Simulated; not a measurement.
# La2NbF3: a trial structure relaxed, part 3 of 3

The task: take a trial cell of La2NbF3 to zero force and stress.

DFT PBE, scalar-relativistic, plane waves, PAW. The steps go on from the part before.

### 4 Final relaxation

The end of the coarse run is made exact in the group found at a tolerance of 0.06 Å and reduced to its primitive cell.

input.yaml reads:

```yaml
crystal:
  lattice:
    - [5.0067714406, 0.0, 0.0]
    - [0.0, 5.0067714406, 0.0]
    - [0.0, 0.0, 4.6440383562]
  atoms:
    - { symbol: La, position: [0.0, 0.5, 0.0] }
    - { symbol: La, position: [0.5, 0.0, 0.0] }
    - { symbol: Nb, position: [0.5, 0.5, 0.5], spin: 1.24 }
    - { symbol: F, position: [0.5, 0.5, 0.0] }
    - { symbol: F, position: [0.0, 0.0, 0.2388350345] }
    - { symbol: F, position: [0.0, 0.0, 0.7611649655] }
basis:
  ecutwfc: 420
kpoints:
  mp_grid: { grid: [8, 8, 8] }
hamiltonian:
  xc: pbe
scf:
  occupations: { method: gaussian, width: 0.1 }
output:
  forces: true
  stress: true
  eigenvalues: true
  populations: true
magnetization:
  spin_polarized: true
relax:
  adjacent_minimum: "off"
  f_tol: 0.01
  max_steps: 80
  cell: { stress_tol: 0.05 }
```

Run with:

```
dft run input.yaml --threads 1 --pin off --max-ram 2560MiB --backend cpu --events-out ev --progress --plain --runs-dir out
```

Log:

```text
Warning: RAYON_NUM_THREADS=1 ignored (pool sized by the plan → 1); use --threads N
La: projections on atomic orbitals take those of the free atom [Kr 4d10] 4f0 5s2 5p6 5d1 6s2, of charge +0.00 (hamiltonian.pseudopotentials.projection_atoms); the dataset's partial waves leave at most 1.9e-5 of an orbital's norm unspanned inside its sphere
Engine: dft, aarch64-unknown-linux-gnu
Pseudopotentials: kind: paw
Pseudopotential: La, paw, valence charge 11, recommended cutoff 420 eV (normal), La.paw
Pseudopotential: Nb, paw, valence charge 13, recommended cutoff 420 eV (normal), Nb.paw
Pseudopotential: F, paw, valence charge 7, recommended cutoff 420 eV (normal), F.paw
Functional definition: PBE
  parameter kappa = 0.804
  parameter beta = 0.06672455060314922
  exchange = pbe_x(kappa = kappa, mu = beta*pi^2/3)
  correlation = pbe_c(beta = beta)
Crystal: 6 atoms, lattice volume = 116.416 Å³
Basis set: ecut = 420 eV, 2307 PW (Γ), exchange–correlation on 72×72×64 points (8 copies of the dense FFT grid, shifted against one another)
Bands: 35, of which v1, the nominal top of the filled ones, is band 28 counted from 1 (27 counted from 0)
Symmetry: 16 space group operations
Space group: P4/mmm (ITA 123), of the structure as read, at distance tolerance 4.9e-5 Å
Magnetic group: BNS 123.339 (UNI 999), of the structure as read, at distance tolerance 4.9e-5 Å
k-points: 75 of 512
Non-local potential: La, projectors of the file, l = 0: 3, l = 1: 2, l = 2: 2, l = 3: 3
Non-local potential: Nb, projectors of the file, l = 0: 3, l = 1: 2, l = 2: 2, l = 3: 1
Non-local potential: F, projectors of the file, l = 0: 2, l = 1: 2, l = 2: 1
PAW form: soft (Blöchl's): semilocal exchange-correlation on the pseudo side does not see the compensation charge
PAW one-centre angular grid: La, 590 points (default); XC on 64 Gauss nodes
PAW one-centre angular grid: Nb, 590 points (default); XC on 64 Gauss nodes
PAW one-centre angular grid: F, 110 points (default); XC on 64 Gauss nodes
Initial density: superposition of atomic densities (chi_scale 0.1, normalization cell, long waves kept (reshape's long-wave potential 0.05 eV rms))
Starting moments: Σ|m| = 1.24 μB on 1 of 6 sites
Initial wavefunctions: pseudopotential atomic-orbital guess
Functional: x = pbe(κ = 0.804, μ = 0.2195149727645171), c = pbe(β = 0.06672455060314922)
SCF iter   1: F=—  HF=-19517.840685 eV  |F-HF|=—  |Δ(HF+E_count)|=         —  Δρ=3.33e-1 (↑3.24e-1 ↓3.33e-1)  dr2=7.22e2  dr2_m=1.12e-1  M=0.466 μB ∫|m|=1.425 μB  β_m=0.30  ethr=3.10e-3  ⟨swp⟩=6.1  Hψ=42699  notcnv=0
Mixer restart at iter 1: flushing history
automatic band count: the SCF goes on with 41 bands, as 35 were too few: the levels above may hold too much charge
preconditioner: auto → Kerker (q_TF=auto, 2.415 Å⁻¹)  [metal: Δε(μ)=0.000 eV  Ē_g=8.150 eV  σ=0.100 eV  W_gap=0.00  n_scr=26 (ndim 8)  ℏωp=22.3 eV  f_vac=0.000  D(μ)=35.22/eV (n_scr^D=782)]
spin=Collinear: Kerker preconditioning applied to the charge; magnetization (m = ρ↑ − ρ↓) channel mixes plain (no charge-response kernel on spin).
SCF iter   2: F=—  HF=-19489.227678 eV  |F-HF|=—  |Δ(HF+E_count)|=    2.86e1  Δρ=1.02e-1 (↑1.02e-1 ↓1.02e-1)  dr2=3.60e1  dr2_m=4.54e-2  M=1.518 μB ∫|m|=1.521 μB  β_m=0.27  ethr=3.10e-3  ⟨swp⟩=14.5  Hψ=57494  notcnv=0  defer=126
SCF iter   3: F=—  HF=-19483.195012 eV  |F-HF|=—  |Δ(HF+E_count)|=    6.03e0  Δρ=6.27e-2 (↑6.27e-2 ↓6.24e-2)  dr2=1.60e1  dr2_m=3.54e-2  M=1.625 μB ∫|m|=1.628 μB  β_m=0.64  ethr=3.10e-3  ⟨swp⟩=3.5  Hψ=12416  notcnv=0  defer=973
SCF iter   4: F=—  HF=-19478.200839 eV  |F-HF|=—  |Δ(HF+E_count)|=    4.99e0  Δρ=1.12e-2 (↑9.75e-3 ↓1.12e-2)  dr2=5.20e-1  dr2_m=1.16e-2  M=1.981 μB ∫|m|=2.023 μB  β_m=0.69  ethr=3.10e-3  ⟨swp⟩=10.8  Hψ=26714  notcnv=0  defer=1107
SCF iter   5: F=—  HF=-19478.499016 eV  |F-HF|=—  |Δ(HF+E_count)|=   2.98e-1  Δρ=5.50e-3 (↑5.01e-3 ↓5.50e-3)  dr2=2.43e-1  dr2_m=4.99e-3  M=2.088 μB ∫|m|=2.149 μB  β_m=0.85  ethr=9.28e-4  ⟨swp⟩=10.2  Hψ=20947  notcnv=0  defer=1065
SCF iter   6: F=—  HF=-19478.539496 eV  |F-HF|=—  |Δ(HF+E_count)|=         —  Δρ=4.94e-3 (↑4.94e-3 ↓4.93e-3)  dr2=1.42e-1  dr2_m=4.02e-3  M=2.207 μB ∫|m|=2.303 μB  β_m=0.85  ethr=4.33e-4  ⟨swp⟩=6.1  Hψ=14075  notcnv=0  defer=988
Mixer restart at iter 6: flushing history
SCF iter   7: F=—  HF=-19478.521631 eV  |F-HF|=—  |Δ(HF+E_count)|=   1.79e-2  Δρ=4.92e-3 (↑4.92e-3 ↓4.67e-3)  dr2=6.25e-2  dr2_m=1.03e-3  M=2.223 μB ∫|m|=2.342 μB  β_m=0.71  ethr=2.54e-4  ⟨swp⟩=6.5  Hψ=14632  notcnv=0  defer=960
SCF iter   8: F=—  HF=-19478.509714 eV  |F-HF|=—  |Δ(HF+E_count)|=   1.19e-2  Δρ=1.23e-3 (↑1.23e-3 ↓1.08e-3)  dr2=1.43e-2  dr2_m=3.91e-4  M=2.222 μB ∫|m|=2.348 μB  β_m=0.83  ethr=1.12e-4  ⟨swp⟩=3.9  Hψ=12715  notcnv=0  defer=913
SCF iter   9: F=—  HF=-19478.506461 eV  |F-HF|=—  |Δ(HF+E_count)|=   3.25e-3  Δρ=6.46e-4 (↑6.46e-4 ↓6.40e-4)  dr2=3.27e-3  dr2_m=1.23e-5  M=2.227 μB ∫|m|=2.367 μB  β_m=0.81  ethr=2.56e-5  ⟨swp⟩=3.0  Hψ=9919  notcnv=0  defer=906
SCF iter  10: F=—  HF=-19478.506355 eV  |F-HF|=—  |Δ(HF+E_count)|=   1.06e-4  Δρ=2.42e-4 (↑2.42e-4 ↓2.25e-4)  dr2=6.12e-4  dr2_m=3.29e-6  M=2.230 μB ∫|m|=2.375 μB  β_m=0.91  ethr=5.85e-6  ⟨swp⟩=2.7  Hψ=10808  notcnv=0  defer=892
SCF iter  11: F=—  HF=-19478.506249 eV  |F-HF|=—  |Δ(HF+E_count)|=   1.06e-4  Δρ=8.85e-5 (↑7.96e-5 ↓8.85e-5)  dr2=6.49e-5  dr2_m=7.50e-7  M=2.231 μB ∫|m|=2.378 μB  β_m=0.95  ethr=1.09e-6  ⟨swp⟩=2.4  Hψ=9397  notcnv=0  defer=884
SCF iter  12: F=—  HF=-19478.505818 eV  |F-HF|=—  |Δ(HF+E_count)|=   4.31e-4  Δρ=8.86e-5 (↑8.70e-5 ↓8.86e-5)  dr2=1.79e-5  dr2_m=4.21e-7  M=2.231 μB ∫|m|=2.378 μB  β_m=0.86  ethr=1.16e-7  ⟨swp⟩=2.4  Hψ=10476  notcnv=0  defer=876
SCF iter  13: F=—  HF=-19478.505815 eV  |F-HF|=—  |Δ(HF+E_count)|=   3.16e-6  Δρ=2.82e-5 (↑2.72e-5 ↓2.82e-5)  dr2=3.02e-6  dr2_m=1.28e-7  M=2.231 μB ∫|m|=2.377 μB  β_m=0.87  ethr=3.19e-8  ⟨swp⟩=2.2  Hψ=9814  notcnv=0  defer=876
SCF iter  14: F=—  HF=-19478.505815 eV  |F-HF|=—  |Δ(HF+E_count)|=   4.12e-8  Δρ=6.69e-6 (↑4.37e-6 ↓6.69e-6)  dr2=1.32e-7  dr2_m=9.92e-9  M=2.231 μB ∫|m|=2.377 μB  β_m=0.93  ethr=5.39e-9  ⟨swp⟩=2.2  Hψ=9964  notcnv=0  defer=874
iter 15 did not close the SCF: its close was put off until two iterations running show no level that it waits for move by more than its bar (scf_convergence_deferred on its scf_iter line)
SCF iter  15: F=-19478.505815 eV  HF=-19478.505815 eV  |F-HF|=4.46e-9  |Δ(HF+E_count)|=   7.65e-8  Δρ=2.04e-6 (↑1.04e-6 ↓2.04e-6)  dr2=1.15e-8  dr2_m=9.56e-10  M=2.231 μB ∫|m|=2.377 μB  β_m=0.97  ethr=1.79e-10  ⟨swp⟩=17.4  Hψ=53743  notcnv=0
iter 16 did not close the SCF: its close was put off until two iterations running show no level that it waits for move by more than its bar (scf_convergence_deferred on its scf_iter line)
SCF iter  16: F=-19478.505815 eV  HF=-19478.505815 eV  |F-HF|=1.66e-9  |Δ(HF+E_count)|=   9.42e-9  Δρ=7.58e-7 (↑5.70e-7 ↓7.58e-7)  dr2=3.75e-9  dr2_m=7.35e-11  M=2.231 μB ∫|m|=2.377 μB  β_m=0.98  ethr=2.05e-11  ⟨swp⟩=2.1  Hψ=17938  notcnv=0
SCF iter  17: F=-19478.505815 eV  HF=-19478.505815 eV  |F-HF|=4.69e-10  |Δ(HF+E_count)|=  5.57e-10  Δρ=3.14e-7 (↑3.14e-7 ↓2.31e-7)  dr2=6.59e-10  dr2_m=7.31e-12  M=2.231 μB ∫|m|=2.377 μB  ethr=6.70e-12  ⟨swp⟩=1.4  Hψ=15193  notcnv=0
SCF 1 converged in 17 iterations: F = -19478.505815 eV  dr2 = 6.59e-10
relax step   1: F+E_penalty+E_count = -19478.50581506 eV  Δ(F+E_penalty+E_count) = +0.000e0 eV  max|allowed force component| = 4.096e-3 eV/Å  Δτ_max = 0.0000 Å  P = -0.026 GPa  Ω = 116.416 Å³  (17 SCF iters, dr2 threshold 1.00e-7 eV, accepted)
[... 21 lines left out ...]
relax step   2: F+E_penalty+E_count = -19478.50611231 eV  Δ(F+E_penalty+E_count) = -2.973e-4 eV  max|allowed force component| = 1.310e-2 eV/Å  Δτ_max = 0.0006 Å  P = -0.129 GPa  Ω = 116.510 Å³  energy of the carried Pulay correction = -1.389e-4 eV  (9 SCF iters, dr2 threshold 3.61e-7 eV, accepted)
[... 14 lines left out ...]
relax step   3: F+E_penalty+E_count = -19478.50673339 eV  Δ(F+E_penalty+E_count) = -6.211e-4 eV  max|allowed force component| = 5.283e-3 eV/Å  Δτ_max = 0.0013 Å  P = +0.021 GPa  Ω = 116.247 Å³  energy of the carried Pulay correction = +3.753e-4 eV  (9 SCF iters, dr2 threshold 6.83e-8 eV, accepted)
[... 12 lines left out ...]
relax step   4: F+E_penalty+E_count = -19478.50636134 eV  Δ(F+E_penalty+E_count) = +3.720e-4 eV  max|allowed force component| = 5.193e-3 eV/Å  Δτ_max = 0.0000 Å  P = +0.015 GPa  Ω = 116.247 Å³  stress off target by 2.07e-2 GPa  SCF on the basis re-selected at this cell (its energy is not comparable with the rows above)  (6 SCF iters)
basis re-selected at this cell: Δ(F+E_penalty+E_count) = +3.720e-4 eV, ΔP = -0.006 GPa vs the last step (what re-selecting the basis moved, of the pressure what is left beyond the Pulay correction that the steps carried, after the strain that the cell walked since its last selection, with what the two solves' SCF thresholds leave and, on support functions, any second-order correction that the steps lacked; it is no measure of the basis error at this ecutwfc). This SCF's stress stands 2.07e-2 GPa from its target on what of the cell is left free (relax.cell.stress_tol is 5.00e-2 GPa) and its largest allowed force component is 5.19e-3 eV/Å (relax.f_tol is 1.00e-2 eV/Å): within both
SCF converged after 6 iterations
Magnetization: 2.2265 μB (29.1132 up, 26.8868 down)
Absolute magnetization: 2.3711 μB (∫|ρ↑−ρ↓|, with the PAW one-centre terms)
Spin contamination: 0.1090 ħ² per cell (⟨S²⟩ above its minimum at these occupations)
Per-site moments (μB) at R_I (Å): [(0.024293845353608512, 1.033646521887466), (0.024293845353608248, 1.033646521887466), (1.0472447723309408, 0.9545935705278484), (0.026118944949530452, 0.9545935705278484), (0.015009810478702876, 0.9135422281289076), (0.015009810478702847, 0.9135422281289076)]
Free energy (F): -19478.506361 eV
Harris-Foulkes:  -19478.506361 eV  (|F-HF|=7.28e-12)
Internal energy: -19478.487758 eV  (E = F + TS)
E sigma→0 (E₀):  -19478.497059 eV
Entropy (-TS):   -0.018604 eV (-3.101 meV/atom)
Fermi energy:    11.420752 eV
--- Per-component energies (eV) ---
  E_band       = -262.430405
  E_kinetic    = 1398.896502
  E_local      = -3467.363916  (includes V_loc(G=0)·N_el)
  E_nonlocal   = 538.793905
  E_hartree    = 1257.537768
  E_xc         = -691.373607
  E_vxc        = -812.151034  (∫ρ·V_xc dr)
  E_paw        = -14510.466618  (= ΣΔE_a)
  E_vpaw       = -435.687584  (= ΣTr[D̂ρ^β])
  E_aug_tail   = 0.006190  (compensation charges beyond the density's cutoff)
  E_ewald      = -4004.517982
  E_smearing   = -0.018604  (= −TS)
  E_closure    = 0.000000  (closes the sum)
  Σ components = -19478.506361   (vs F -19478.506361, Δ=0.00e0)
--- Forces (eV/Å), atoms counted from 1 ---
  atom   1  La    -0.00000000    -0.00000000     0.00000000
  atom   2  La     0.00000000    -0.00000000     0.00000000
  atom   3  Nb    -0.00000000     0.00000000     0.00000000
  atom   4  F     -0.00000000     0.00000000     0.00000000
  atom   5  F      0.00000000     0.00000000    -0.00519288
  atom   6  F      0.00000000     0.00000000     0.00519288
  max |Σ_I F_I| component: 8.67e-19 eV/Å
--- Stress (GPa, compression-positive) ---
        0.020667       0.000000       0.000000
        0.000000       0.020667       0.000000
        0.000000       0.000000       0.004295
  P = ⅓ Tr σ = 0.0152 GPa (0.152 kbar)
--- Band table (eV; the first three rows and the last of 150) ---
  k-point 0 ↑: bands = ["-43.8315", "-21.8880", "-21.5416", "-20.2069", "-19.9539", "-19.9539", "-16.4485", "-12.3479", "-11.4619", "-6.3631", "-6.3631", "-5.2970", "-5.1179", "-5.1179", "-5.0937", "2.1433", "2.9102", "2.9102", "4.8982", "6.2614", "6.2614", "6.3320", "6.3320", "8.7917", "9.0041", "9.5861", "9.5861", "9.6235", "9.8817", "11.7315", "12.5591", "12.8115", "12.8264", "12.8264", "13.0520", "13.0520", "13.0870", "13.2185", "13.2185", "13.2207", "13.2542"]
[... 3 lines left out ...]
--- Relaxed structure (3 steps of the walk, 3 accepted, 1 SCFs on fresh bases) ---
  F+E_penalty+E_count = -19478.50636134 eV   max|allowed force component| = 5.193e-3 eV/Å   (the final SCF, on the basis selected at the relaxed cell)
  cell:  # Å, volume = 116.2467 Å³
    - [5.0116195000604415, 0.0, 0.0]
    - [0.0, 5.0116195000604415, 0.0]
    - [0.0, 0.0, 4.628332463165325]
  atoms:
    - { symbol: La, position: [2.2538967280163325e-37, 0.5000000000000001, 0.0] }
    - { symbol: La, position: [0.5000000000000001, 1.318686106495667e-37, 0.0] }
    - { symbol: Nb, position: [0.5000000000000001, 0.5000000000000001, 0.5] }
    - { symbol: F, position: [0.5000000000000001, 0.5000000000000001, 0.0] }
    - { symbol: F, position: [1.502597818677555e-37, 1.318686106495667e-37, 0.23924899987115958] }
    - { symbol: F, position: [6.01039127471022e-37, -1.6865095308594435e-37, 0.7607510001288406] }
--- Löwdin populations: 6 sites ---
  site symbol       q [e]    m [muB]
     0     La     10.4451     0.0336
     1     La     10.4451     0.0336
     2     Nb     12.8692     2.0954
     3      F      7.2564     0.0201
     4      F      7.4348     0.0165
     5      F      7.4348     0.0165
  spilling = 0.002045 (of n_electrons = 56.000000)
```

It took 5.8 min on 1 thread of Arm Neoverse V1, shared host; peak memory 0.8 GiB.

Relaxation path:

```
step  energy from step 1 (eV/cell)  largest force component (eV/Å)  pressure (GPa)  volume (Å³)
   1                        0.0000                          0.0041           -0.03       116.42
   2                       -0.0003                          0.0131           -0.13       116.51
   3                       -0.0009                          0.0053            0.02       116.25
   4                       -0.0005                          0.0052            0.02       116.25
```

Step 1 is the start. Step 4 repeats the geometry before it on a plane-wave basis chosen anew for that cell, so its energy need not be comparable with the rows above.

|  | before | after | change |
| --- | --- | --- | --- |
| a (Å) | 5.007 | 5.012 | +0.1 % |
| b (Å) | 5.007 | 5.012 | +0.1 % |
| c (Å) | 4.644 | 4.628 | -0.3 % |
| volume (Å³/atom) | 19.40 | 19.37 | -0.1 % |
| shortest distance (Å) | 2.218 | 2.215 | -0.2 % |
| space group (0.01 Å) | P4/mmm | P4/mmm | same |

Forces and stress were held to the start's 16 operations: a distortion of lower symmetry was not tested.

Site by site:

```tsv
atom	moment in the atom's sphere (μB)	Löwdin electrons
La1	0.02	10.45
La2	0.02	10.45
Nb3	1.05	12.87
F4	0.03	7.26
F5	0.02	7.43
F6	0.02	7.43
```

### 5 Results

This closing draws on all 3 parts. Changes of volume or cell count from the first structure of part 1.

```
                                                              quantity                                                                      value
                                symmetry at the end (tolerance 0.05 Å)                                               space group P4/mmm (No. 123)
                                                     conventional cell  a = 5.012 Å, b = 5.012 Å, c = 4.628 Å, α = 90.00°, β = 90.00°, γ = 90.00°
                                                                volume                                                              19.37 Å³/atom
energy over the elements (uncorrected; H, N, O, F and Cl as molecules)                                                              -1.54 eV/atom
                                                       gap on the mesh                                                               none (metal)
                                                          total moment                                                               2.23 μB/cell
```

The space group P4/mmm (No. 123) is kept, and the volume per atom grows by 5.3 % from the first guess. A negative formation energy is needed for stability but isn't enough; other structures and compounds were not set against it here. No finished test with a distortion of lower symmetry is shown, so the end may be a saddle point. The runs treat La without spin-orbit coupling. Where forces pass 15 eV/Å atoms stand far too close, the PAW spheres overlap strongly and those numbers are rough. Other magnetic orders were not searched.
